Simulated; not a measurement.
Run this with the DFT code, driven from Python and show what comes out.

The script, `run_ip.py`:
```python
"""Removing and adding an electron on CH2AlClOS at fixed geometry."""

import dft as az


def total_energy(molecule, charge=0, unpaired=0):
    calc = (
        molecule.calculation()
        .basis(gaussian="def2-SVPD")
        .functional("b3lyp")
    )
    if charge:
        calc = calc.charge(charge)
    if unpaired:
        calc = calc.spin("collinear", total=unpaired)
    return calc.run(threads=1).report["free_energy_ev"]

geometry_ang = [
    ("S", (-0.9609, -0.6151, 1.3531)),
    ("C", (0.5385, -0.3128, 0.4378)),
    ("O", (0.7509, -1.3641, -0.4711)),
    ("Al", (0.3902, 0.1758, -1.4112)),
    ("Cl", (-1.067, 1.2907, -2.7226)),
    ("H", (-1.0639, 0.7928, 1.7438)),
    ("H", (1.4735, -0.0353, 1.0244)),
]
system = az.Crystal.molecule()
for symbol, xyz in geometry_ang:
    system = system.atom(symbol, xyz)

# total-energy differences at one geometry
parent = total_energy(system, 0, 0)
cation = total_energy(system, 1, 1)
print(f"E(N)   = {parent:.5f} eV")
print(f"E(N-1) = {cation:.5f} eV  (1 unpaired)")
print(f"vertical ionisation energy {cation - parent:.3f} eV")
anion = total_energy(system, -1, 1)
print(f"E(N+1) = {anion:.5f} eV  (1 unpaired)")
print(f"vertical electron affinity {parent - anion:.3f} eV" + ("" if anion < parent else " (unbound in this basis)"))
print(f"fundamental gap IP - EA = {cation + anion - 2 * parent:.3f} eV")
```

```console
$ python run_ip.py
E(N)   = -33061.62613 eV
E(N-1) = -33053.62550 eV  (1 unpaired)
vertical ionisation energy 8.001 eV
E(N+1) = -33063.75535 eV  (1 unpaired)
vertical electron affinity 2.129 eV
fundamental gap IP - EA = 5.871 eV
```

At this unrelaxed geometry removing an electron costs 8.00 eV and adding one releases 2.13 eV.

Notes:
- Total energies depend on the basis set; only differences at equal settings carry meaning.
- The geometry is a force-field or estimated start, not a minimum of this method, and the basis set is short of its limit. All parts are taken at fixed geometry, without zero-point energy. At an unrelaxed start these energies can be a whole eV from those at the minimum, and a small affinity can change sign.
- b3lyp holds the VWN-RPA fit, as in Gaussian; the form of ORCA and Turbomole is b3lyp5.
- The whole script took 36 s on 1 thread of Arm Neoverse V1, with other jobs on the host, peak memory 0.52 GiB.
